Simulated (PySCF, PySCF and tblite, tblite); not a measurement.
# C₅H₇NO: a scan of pseudorotation, part 2 of 3

PySCF and tblite. Atoms count from 0. The steps go on from the part before.

## (8) Shieldings, coordinate held at 288: revPBE/pcSseg-1

The job: settings as JSON, then the geometry in Å.

```
{"job": {"kind": "nmr", "xc": "revPBE", "basis": "pcSseg-1", "every": 2, "pop": false}, "charge": 0, "multiplicity": 1}
N      2.747403    -1.481854     0.704410
C      1.685247    -1.062804     0.654914
C      0.354616    -0.521882     0.573740
C      0.334220     0.983786     0.268332
C     -1.052852     1.145154    -0.353033
O     -1.362732    -0.079258    -1.000265
C     -0.439009    -1.080179    -0.622599
H     -0.174437    -0.729260     1.510461
H      0.471575     1.599882     1.154174
H      1.112838     1.223631    -0.457765
H     -1.093989     1.949649    -1.091792
H     -1.808948     1.339528     0.420710
H      0.236434    -1.292569    -1.463901
H     -0.987888    -1.993142    -0.374682
```

The log of the run:

```text
coarse grid: 11920 points
cycle   1  E = -324.3922311624  dE =  8.475e-01  |g| = 7.065e-01  |ddm| = 3.447e+00
cycle   2  E = -323.9893424139  dE =  4.029e-01  |g| = 1.558e+00  |ddm| = 2.492e+00
cycle   3  E = -324.4667101882  dE = -4.774e-01  |g| = 3.594e-01  |ddm| = 1.900e+00
cycle   4  E = -324.4925680496  dE = -2.586e-02  |g| = 1.379e-01  |ddm| = 3.240e-01
cycle   5  E = -324.4962429195  dE = -3.675e-03  |g| = 3.717e-02  |ddm| = 1.349e-01
cycle   6  E = -324.4965122776  dE = -2.694e-04  |g| = 1.176e-02  |ddm| = 3.830e-02
cycle   7  E = -324.4965411640  dE = -2.889e-05  |g| = 2.595e-03  |ddm| = 1.112e-02
cycle   8  E = -324.4965428050  dE = -1.641e-06  |g| = 4.438e-04  |ddm| = 2.940e-03
final grid: 115848 points
cycle   9  E = -324.5587504150  dE = -2.769e-05  |g| = 1.931e-02  |ddm| = 4.627e-02
cycle  10  E = -324.5585623943  dE =  1.880e-04  |g| = 3.749e-02  |ddm| = 4.100e-02
cycle  11  E = -324.5588194500  dE = -2.571e-04  |g| = 2.976e-03  |ddm| = 2.922e-02
cycle  12  E = -324.5588213689  dE = -1.919e-06  |g| = 7.353e-04  |ddm| = 3.477e-03
cycle  13  E = -324.5588214205  dE = -5.164e-08  |g| = 5.412e-04  |ddm| = 7.455e-04
cycle  14  E = -324.5588214821  dE = -6.154e-08  |g| = 1.101e-04  |ddm| = 4.283e-04
cycle  15  E = -324.5588214848  dE = -2.778e-09  |g| = 1.872e-05  |ddm| = 1.318e-04
cycle  16  E = -324.5588214849  dE = -8.640e-11  |g| = 4.184e-06  |ddm| = 2.428e-05
converged SCF energy = -324.5588214849

GIAO shielding tensors (ppm)
atom      isotropic    diamagn.    paramagn.     s11        s22        s33       span
  0 N      -27.875     341.236    -369.110   -190.663   -184.196    291.234    481.898
  1 C       64.616     258.332    -193.716    -50.429    -47.682    291.959    342.388
  2 C      151.710     250.742     -99.032    128.174    158.813    168.143     39.969
  3 C      144.066     248.707    -104.641    114.695    151.374    166.129     51.434
  4 C      107.091     244.405    -137.314     62.494     98.081    160.698     98.203
  5 O      274.790     395.482    -120.692    169.265    265.669    389.437    220.172
  6 C      103.757     243.716    -139.959     61.515     95.313    154.444     92.929
  7 H       28.903      30.064      -1.160     25.252     26.823     34.634      9.383
  8 H       29.515      30.026      -0.511     26.133     27.181     35.231      9.098
  9 H       29.505      30.960      -1.455     25.275     28.511     34.729      9.454
 10 H       27.262      28.339      -1.078     23.175     26.027     32.582      9.407
 11 H       27.550      29.208      -1.659     22.549     26.239     33.861     11.311
 12 H       27.529      29.726      -2.197     22.770     27.021     32.795     10.026
 13 H       27.187      28.510      -1.323     23.159     26.693     31.710      8.550
```

It took 20 s on 1 thread of INTEL XEON PLATINUM 8581C at 2.30GHz, shared host; peak memory 0.52 GiB.

In short: HOMO -5.99 eV, LUMO -0.31 eV; dipole 3.12 D.

## (9) Shieldings, coordinate held at 35.9: revPBE/pcSseg-1

The job: settings as JSON, then the geometry in Å.

```
{"job": {"kind": "nmr", "xc": "revPBE", "basis": "pcSseg-1", "every": 2, "pop": false}, "charge": 0, "multiplicity": 1}
N      2.854223    -1.035583    -0.219959
C      1.790791    -0.832849     0.146061
C      0.449883    -0.565695     0.605746
C      0.146886     0.947602     0.580473
C     -0.808055     1.108705    -0.621164
O     -0.797521    -0.113185    -1.328494
C     -0.590161    -1.131278    -0.388035
H      0.334489    -1.001890     1.601249
H     -0.325262     1.269263     1.507080
H      1.060537     1.524159     0.438659
H     -0.496747     1.889635    -1.315228
H     -1.826979     1.328395    -0.270170
H     -0.246316    -2.019270    -0.920344
H     -1.521383    -1.364081     0.151414
```

The log of the run:

```text
coarse grid: 11920 points
cycle   1  E = -324.3901097870  dE =  8.511e-01  |g| = 7.040e-01  |ddm| = 3.443e+00
cycle   2  E = -323.9546294569  dE =  4.355e-01  |g| = 1.593e+00  |ddm| = 2.423e+00
cycle   3  E = -324.4690879953  dE = -5.145e-01  |g| = 3.341e-01  |ddm| = 1.876e+00
cycle   4  E = -324.4903757403  dE = -2.129e-02  |g| = 1.498e-01  |ddm| = 3.106e-01
cycle   5  E = -324.4947138891  dE = -4.338e-03  |g| = 4.244e-02  |ddm| = 1.391e-01
cycle   6  E = -324.4950544342  dE = -3.405e-04  |g| = 1.355e-02  |ddm| = 4.019e-02
cycle   7  E = -324.4950930652  dE = -3.863e-05  |g| = 2.570e-03  |ddm| = 1.208e-02
cycle   8  E = -324.4950946697  dE = -1.604e-06  |g| = 5.475e-04  |ddm| = 3.204e-03
final grid: 115848 points
cycle   9  E = -324.5581209778  dE = -2.359e-05  |g| = 1.946e-02  |ddm| = 4.178e-02
cycle  10  E = -324.5579292131  dE =  1.918e-04  |g| = 3.781e-02  |ddm| = 3.708e-02
cycle  11  E = -324.5581908915  dE = -2.617e-04  |g| = 3.225e-03  |ddm| = 2.604e-02
cycle  12  E = -324.5581932020  dE = -2.310e-06  |g| = 7.497e-04  |ddm| = 3.725e-03
cycle  13  E = -324.5581932454  dE = -4.341e-08  |g| = 5.933e-04  |ddm| = 7.710e-04
cycle  14  E = -324.5581933201  dE = -7.477e-08  |g| = 9.609e-05  |ddm| = 4.410e-04
cycle  15  E = -324.5581933222  dE = -2.062e-09  |g| = 2.106e-05  |ddm| = 1.207e-04
cycle  16  E = -324.5581933223  dE = -1.085e-10  |g| = 4.085e-06  |ddm| = 2.675e-05
converged SCF energy = -324.5581933223

GIAO shielding tensors (ppm)
atom      isotropic    diamagn.    paramagn.     s11        s22        s33       span
  0 N      -22.359     341.439    -363.798   -191.966   -162.837    287.726    479.692
  1 C       60.205     259.584    -199.379    -62.945    -48.308    291.868    354.813
  2 C      151.924     250.183     -98.258    130.950    159.267    165.556     34.606
  3 C      146.814     248.824    -102.010    113.712    155.610    171.118     57.406
  4 C      109.308     244.458    -135.150     63.147     99.188    165.588    102.441
  5 O      248.449     394.973    -146.524    175.906    229.818    339.621    163.715
  6 C      103.525     244.825    -141.300     62.209     98.656    149.709     87.500
  7 H       28.924      29.714      -0.789     24.713     27.112     34.948     10.234
  8 H       29.565      30.432      -0.868     24.998     27.705     35.991     10.993
  9 H       29.433      30.544      -1.111     25.211     28.163     34.926      9.716
 10 H       27.199      28.841      -1.643     23.063     25.886     32.647      9.585
 11 H       27.855      28.921      -1.066     22.403     27.167     33.995     11.592
 12 H       27.185      29.045      -1.860     23.381     26.194     31.979      8.597
 13 H       27.941      29.520      -1.579     22.610     27.132     34.082     11.472
```

Wall time 21 s (1 thread of INTEL XEON PLATINUM 8581C at 2.30GHz, shared host); peak memory 0.52 GiB.

This run: HOMO -6.21 eV, LUMO -0.44 eV; dipole 4.24 D.

## (10) Shieldings, coordinate held at 108: revPBE/pcSseg-1

The job: settings as JSON, then the geometry in Å.

```
{"job": {"kind": "nmr", "xc": "revPBE", "basis": "pcSseg-1", "every": 2, "pop": false}, "charge": 0, "multiplicity": 1}
N      2.748035    -0.732704    -0.602533
C      1.740512    -0.663774    -0.067709
C      0.464030    -0.563342     0.598577
C      0.010642     0.901669     0.686160
C     -0.651794     1.104884    -0.677034
O     -1.152788    -0.156401    -1.093481
C     -0.654162    -1.181477    -0.261012
H      0.542149    -1.045612     1.576042
H     -0.715406     1.013026     1.492389
H      0.836685     1.591185     0.849232
H      0.081101     1.453728    -1.417151
H     -1.483135     1.813803    -0.643081
H     -0.296009    -2.003574    -0.889408
H     -1.460152    -1.555674     0.386085
```

The log of the run:

```text
coarse grid: 11920 points
cycle   1  E = -324.3879762609  dE =  8.516e-01  |g| = 7.123e-01  |ddm| = 3.412e+00
cycle   2  E = -323.9590319859  dE =  4.289e-01  |g| = 1.592e+00  |ddm| = 2.471e+00
cycle   3  E = -324.4659921545  dE = -5.070e-01  |g| = 3.513e-01  |ddm| = 1.902e+00
cycle   4  E = -324.4901941905  dE = -2.420e-02  |g| = 1.446e-01  |ddm| = 3.185e-01
cycle   5  E = -324.4941987409  dE = -4.005e-03  |g| = 4.023e-02  |ddm| = 1.357e-01
cycle   6  E = -324.4945094704  dE = -3.107e-04  |g| = 1.283e-02  |ddm| = 3.962e-02
cycle   7  E = -324.4945440700  dE = -3.460e-05  |g| = 2.449e-03  |ddm| = 1.182e-02
cycle   8  E = -324.4945455290  dE = -1.459e-06  |g| = 5.104e-04  |ddm| = 3.059e-03
final grid: 115848 points
cycle   9  E = -324.5575777749  dE = -2.250e-05  |g| = 1.961e-02  |ddm| = 4.041e-02
cycle  10  E = -324.5573871578  dE =  1.906e-04  |g| = 3.774e-02  |ddm| = 3.889e-02
cycle  11  E = -324.5576491153  dE = -2.620e-04  |g| = 3.154e-03  |ddm| = 2.754e-02
cycle  12  E = -324.5576512548  dE = -2.139e-06  |g| = 8.395e-04  |ddm| = 3.615e-03
cycle  13  E = -324.5576513185  dE = -6.369e-08  |g| = 6.340e-04  |ddm| = 8.457e-04
cycle  14  E = -324.5576514047  dE = -8.619e-08  |g| = 8.547e-05  |ddm| = 4.726e-04
cycle  15  E = -324.5576514063  dE = -1.610e-09  |g| = 2.089e-05  |ddm| = 1.142e-04
cycle  16  E = -324.5576514064  dE = -1.085e-10  |g| = 4.186e-06  |ddm| = 2.810e-05
converged SCF energy = -324.5576514064

GIAO shielding tensors (ppm)
atom      isotropic    diamagn.    paramagn.     s11        s22        s33       span
  0 N      -26.032     341.560    -367.591   -196.099   -168.032    286.035    482.134
  1 C       61.503     260.068    -198.565    -60.541    -46.622    291.671    352.212
  2 C      150.937     251.186    -100.249    133.322    158.832    160.658     27.336
  3 C      145.789     248.602    -102.812    120.143    152.688    164.537     44.394
  4 C      108.589     244.544    -135.955     63.875     97.099    164.793    100.918
  5 O      276.378     395.209    -118.832    172.820    263.723    392.590    219.770
  6 C      103.339     243.572    -140.233     63.447     97.048    149.522     86.076
  7 H       28.831      29.652      -0.820     24.212     27.383     34.899     10.687
  8 H       29.566      30.580      -1.014     24.854     27.411     36.435     11.581
  9 H       29.570      30.257      -0.687     25.971     27.600     35.139      9.168
 10 H       27.199      29.808      -2.609     23.039     25.672     32.886      9.846
 11 H       27.293      28.457      -1.164     23.054     26.124     32.700      9.646
 12 H       27.096      28.827      -1.730     23.388     26.132     31.768      8.380
 13 H       27.412      29.353      -1.941     22.297     26.309     33.631     11.334
```

Wall time 21 s (1 thread of INTEL XEON PLATINUM 8581C at 2.30GHz, shared host); peak memory 0.52 GiB.

In short: HOMO -5.90 eV, LUMO -0.46 eV; dipole 3.83 D.

## (11) Shieldings, coordinate held at 180: revPBE/pcSseg-1

The job: settings as JSON, then the geometry in Å.

```
{"job": {"kind": "nmr", "xc": "revPBE", "basis": "pcSseg-1", "every": 2, "pop": false}, "charge": 0, "multiplicity": 1}
N      2.841122    -0.992721    -0.175757
C      1.774954    -0.800124     0.188497
C      0.427855    -0.537717     0.626168
C      0.108421     0.973411     0.594780
C     -0.826585     1.085910    -0.615070
O     -1.540448    -0.129076    -0.638240
C     -0.607763    -1.144053    -0.362844
H      0.306776    -0.950658     1.630644
H     -0.414047     1.264162     1.505376
H      1.001544     1.585909     0.486104
H     -0.242519     1.204126    -1.540086
H     -1.549256     1.897190    -0.535413
H     -0.098376    -1.458657    -1.286355
H     -1.148480    -1.995003     0.053205
```

The log of the run:

```text
coarse grid: 11920 points
cycle   1  E = -324.3920443668  dE =  8.497e-01  |g| = 7.004e-01  |ddm| = 3.442e+00
cycle   2  E = -323.9843257000  dE =  4.077e-01  |g| = 1.561e+00  |ddm| = 2.436e+00
cycle   3  E = -324.4666348127  dE = -4.823e-01  |g| = 3.507e-01  |ddm| = 1.864e+00
cycle   4  E = -324.4911301256  dE = -2.450e-02  |g| = 1.386e-01  |ddm| = 3.134e-01
cycle   5  E = -324.4948416715  dE = -3.712e-03  |g| = 3.854e-02  |ddm| = 1.323e-01
cycle   6  E = -324.4951297380  dE = -2.881e-04  |g| = 1.206e-02  |ddm| = 3.918e-02
cycle   7  E = -324.4951598030  dE = -3.006e-05  |g| = 2.727e-03  |ddm| = 1.138e-02
cycle   8  E = -324.4951616081  dE = -1.805e-06  |g| = 4.629e-04  |ddm| = 3.050e-03
final grid: 115848 points
cycle   9  E = -324.5590201944  dE = -2.478e-05  |g| = 1.934e-02  |ddm| = 4.303e-02
cycle  10  E = -324.5588278039  dE =  1.924e-04  |g| = 3.779e-02  |ddm| = 3.997e-02
cycle  11  E = -324.5590894524  dE = -2.616e-04  |g| = 3.001e-03  |ddm| = 2.865e-02
cycle  12  E = -324.5590914332  dE = -1.981e-06  |g| = 6.411e-04  |ddm| = 3.474e-03
cycle  13  E = -324.5590914793  dE = -4.610e-08  |g| = 4.452e-04  |ddm| = 6.377e-04
cycle  14  E = -324.5590915199  dE = -4.063e-08  |g| = 1.129e-04  |ddm| = 3.493e-04
cycle  15  E = -324.5590915227  dE = -2.815e-09  |g| = 1.943e-05  |ddm| = 1.235e-04
cycle  16  E = -324.5590915228  dE = -9.254e-11  |g| = 4.700e-06  |ddm| = 2.617e-05
converged SCF energy = -324.5590915228

GIAO shielding tensors (ppm)
atom      isotropic    diamagn.    paramagn.     s11        s22        s33       span
  0 N      -24.911     341.280    -366.191   -187.277   -173.216    285.760    473.037
  1 C       61.325     259.754    -198.429    -58.454    -49.698    292.127    350.581
  2 C      154.316     251.167     -96.851    128.592    164.627    169.729     41.137
  3 C      144.154     248.312    -104.158    113.518    155.043    163.900     50.382
  4 C      108.538     246.173    -137.635     65.051     98.680    161.884     96.833
  5 O      246.758     394.836    -148.078    171.652    228.848    339.774    168.121
  6 C      103.639     244.596    -140.957     60.453     96.739    153.724     93.270
  7 H       28.896      29.837      -0.941     25.042     26.480     35.165     10.123
  8 H       29.599      30.369      -0.770     24.654     27.723     36.421     11.767
  9 H       29.601      30.486      -0.885     25.687     28.141     34.975      9.289
 10 H       27.903      29.941      -2.038     23.116     27.045     33.549     10.433
 11 H       27.425      28.720      -1.295     23.238     26.024     33.013      9.775
 12 H       27.715      29.616      -1.901     22.601     28.070     32.472      9.871
 13 H       27.156      28.789      -1.633     22.990     26.500     31.977      8.988
```

Wall time 20 s (1 thread of INTEL XEON PLATINUM 8581C at 2.30GHz, shared host); peak memory 0.53 GiB.

This run: HOMO -6.27 eV, LUMO -0.42 eV; dipole 3.03 D.

## (12) Shieldings, coordinate held at 251.9: revPBE/pcSseg-1

The job: settings as JSON, then the geometry in Å.

```
{"job": {"kind": "nmr", "xc": "revPBE", "basis": "pcSseg-1", "every": 2, "pop": false}, "charge": 0, "multiplicity": 1}
N      2.774785    -1.469751     0.628820
C      1.705159    -1.066785     0.618220
C      0.365323    -0.547115     0.587086
C      0.313688     0.966261     0.318183
C     -1.045127     1.140801    -0.381215
O     -1.511115    -0.149784    -0.748993
C     -0.464434    -1.076182    -0.597330
H     -0.137391    -0.790267     1.529308
H      0.386501     1.552411     1.231735
H      1.130246     1.252272    -0.346323
H     -0.954675     1.771097    -1.273911
H     -1.796254     1.582431     0.280770
H      0.159462    -1.118465    -1.503476
H     -0.904074    -2.058449    -0.419088
```

The log of the run:

```text
coarse grid: 11920 points
cycle   1  E = -324.3943219535  dE =  8.465e-01  |g| = 7.004e-01  |ddm| = 3.452e+00
cycle   2  E = -323.9996176024  dE =  3.947e-01  |g| = 1.545e+00  |ddm| = 2.520e+00
cycle   3  E = -324.4676886523  dE = -4.681e-01  |g| = 3.559e-01  |ddm| = 1.922e+00
cycle   4  E = -324.4930027403  dE = -2.531e-02  |g| = 1.377e-01  |ddm| = 3.188e-01
cycle   5  E = -324.4966810907  dE = -3.678e-03  |g| = 3.707e-02  |ddm| = 1.362e-01
cycle   6  E = -324.4969493768  dE = -2.683e-04  |g| = 1.168e-02  |ddm| = 3.882e-02
cycle   7  E = -324.4969777343  dE = -2.836e-05  |g| = 2.675e-03  |ddm| = 1.104e-02
cycle   8  E = -324.4969794767  dE = -1.742e-06  |g| = 4.412e-04  |ddm| = 2.963e-03
final grid: 115848 points
cycle   9  E = -324.5592611168  dE = -2.589e-05  |g| = 1.959e-02  |ddm| = 4.385e-02
cycle  10  E = -324.5590641412  dE =  1.970e-04  |g| = 3.829e-02  |ddm| = 4.312e-02
cycle  11  E = -324.5593320177  dE = -2.679e-04  |g| = 2.977e-03  |ddm| = 3.103e-02
cycle  12  E = -324.5593340056  dE = -1.988e-06  |g| = 5.469e-04  |ddm| = 3.525e-03
cycle  13  E = -324.5593340614  dE = -5.578e-08  |g| = 2.256e-04  |ddm| = 5.968e-04
cycle  14  E = -324.5593340678  dE = -6.440e-09  |g| = 1.545e-04  |ddm| = 2.481e-04
cycle  15  E = -324.5593340729  dE = -5.075e-09  |g| = 2.439e-05  |ddm| = 1.302e-04
cycle  16  E = -324.5593340730  dE = -1.377e-10  |g| = 4.640e-06  |ddm| = 2.722e-05
converged SCF energy = -324.5593340730

GIAO shielding tensors (ppm)
atom      isotropic    diamagn.    paramagn.     s11        s22        s33       span
  0 N      -28.280     341.162    -369.442   -191.885   -184.232    291.277    483.162
  1 C       64.953     258.504    -193.550    -51.446    -45.543    291.848    343.294
  2 C      151.816     250.386     -98.570    128.960    158.188    168.301     39.341
  3 C      145.452     249.111    -103.659    112.232    153.638    170.486     58.254
  4 C      108.880     244.051    -135.171     63.463     98.570    164.607    101.143
  5 O      264.425     395.195    -130.769    172.084    250.878    370.314    198.230
  6 C      103.988     244.630    -140.641     62.464     98.075    151.427     88.963
  7 H       29.070      29.866      -0.796     25.330     26.907     34.972      9.642
  8 H       29.413      30.126      -0.713     25.794     27.275     35.169      9.375
  9 H       29.567      31.136      -1.568     25.174     28.776     34.752      9.577
 10 H       27.358      28.617      -1.259     22.946     26.363     32.766      9.820
 11 H       27.458      28.877      -1.419     22.689     26.242     33.442     10.754
 12 H       27.848      29.955      -2.107     23.054     27.457     33.031      9.977
 13 H       27.282      28.633      -1.350     23.320     26.681     31.846      8.526
```

Run time: 20 s. Hardware: 1 thread of INTEL XEON PLATINUM 8581C at 2.30GHz, shared host; peak memory 0.52 GiB.

In short: HOMO -6.12 eV, LUMO -0.30 eV; dipole 3.02 D.

## (13) Shieldings, coordinate held at 324.1: revPBE/pcSseg-1

The job: settings as JSON, then the geometry in Å.

```
{"job": {"kind": "nmr", "xc": "revPBE", "basis": "pcSseg-1", "every": 2, "pop": false}, "charge": 0, "multiplicity": 1}
N      2.780320    -1.433926     0.586188
C      1.710581    -1.031513     0.589251
C      0.368104    -0.513338     0.572875
C      0.325986     1.000950     0.309290
C     -1.026892     1.135056    -0.386422
O     -1.133908    -0.002929    -1.215681
C     -0.461504    -1.085901    -0.603943
H     -0.111270    -0.749695     1.528364
H      0.400258     1.592613     1.218553
H      1.129719     1.283299    -0.372250
H     -1.107880     2.018548    -1.020533
H     -1.840980     1.147463     0.354849
H      0.175534    -1.557990    -1.359658
H     -1.186266    -1.827529    -0.245935
```

The log of the run:

```text
coarse grid: 11920 points
cycle   1  E = -324.3920672209  dE =  8.513e-01  |g| = 7.059e-01  |ddm| = 3.442e+00
cycle   2  E = -323.9719376465  dE =  4.201e-01  |g| = 1.579e+00  |ddm| = 2.465e+00
cycle   3  E = -324.4685278799  dE = -4.966e-01  |g| = 3.488e-01  |ddm| = 1.888e+00
cycle   4  E = -324.4924464987  dE = -2.392e-02  |g| = 1.431e-01  |ddm| = 3.213e-01
cycle   5  E = -324.4964017216  dE = -3.955e-03  |g| = 3.983e-02  |ddm| = 1.375e-01
cycle   6  E = -324.4967082506  dE = -3.065e-04  |g| = 1.247e-02  |ddm| = 3.978e-02
cycle   7  E = -324.4967408300  dE = -3.258e-05  |g| = 2.656e-03  |ddm| = 1.169e-02
cycle   8  E = -324.4967425471  dE = -1.717e-06  |g| = 4.851e-04  |ddm| = 3.075e-03
final grid: 115848 points
cycle   9  E = -324.5585168390  dE = -2.338e-05  |g| = 1.995e-02  |ddm| = 4.384e-02
cycle  10  E = -324.5583121174  dE =  2.047e-04  |g| = 3.910e-02  |ddm| = 4.129e-02
cycle  11  E = -324.5585897289  dE = -2.776e-04  |g| = 2.949e-03  |ddm| = 2.931e-02
cycle  12  E = -324.5585917045  dE = -1.976e-06  |g| = 5.630e-04  |ddm| = 3.446e-03
cycle  13  E = -324.5585917456  dE = -4.103e-08  |g| = 3.592e-04  |ddm| = 5.866e-04
cycle  14  E = -324.5585917696  dE = -2.403e-08  |g| = 1.386e-04  |ddm| = 3.094e-04
cycle  15  E = -324.5585917738  dE = -4.245e-09  |g| = 2.072e-05  |ddm| = 1.379e-04
cycle  16  E = -324.5585917739  dE = -1.045e-10  |g| = 4.007e-06  |ddm| = 2.480e-05
converged SCF energy = -324.5585917739

GIAO shielding tensors (ppm)
atom      isotropic    diamagn.    paramagn.     s11        s22        s33       span
  0 N      -25.503     341.281    -366.784   -183.897   -181.173    288.560    472.456
  1 C       62.928     258.569    -195.642    -52.506    -50.881    292.170    344.677
  2 C      152.616     250.958     -98.342    127.289    160.752    169.807     42.518
  3 C      143.288     247.879    -104.591    115.253    151.302    163.309     48.057
  4 C      106.749     245.614    -138.865     61.868    100.746    157.632     95.764
  5 O      263.641     395.383    -131.742    172.191    251.003    367.728    195.537
  6 C      104.290     243.300    -139.009     60.646     95.448    156.777     96.131
  7 H       28.892      30.124      -1.232     25.184     26.880     34.613      9.430
  8 H       29.552      29.933      -0.381     25.997     27.311     35.347      9.350
  9 H       29.617      30.730      -1.112     25.330     28.525     34.997      9.667
 10 H       27.327      28.471      -1.145     23.184     25.963     32.833      9.649
 11 H       27.852      29.528      -1.676     22.761     26.636     34.158     11.397
 12 H       27.359      29.375      -2.017     22.921     26.854     32.301      9.380
 13 H       27.296      28.690      -1.394     22.789     26.952     32.148      9.359
```

It took 20 s on 1 thread of INTEL XEON PLATINUM 8581C at 2.30GHz, shared host; peak memory 0.52 GiB.

This run: HOMO -6.08 eV, LUMO -0.35 eV; dipole 3.47 D.

(Continued in part 3 of 3.)

Hardware for the timed runs behind this: one thread of Intel Xeon Platinum 8581C. The machines were shared with other jobs.
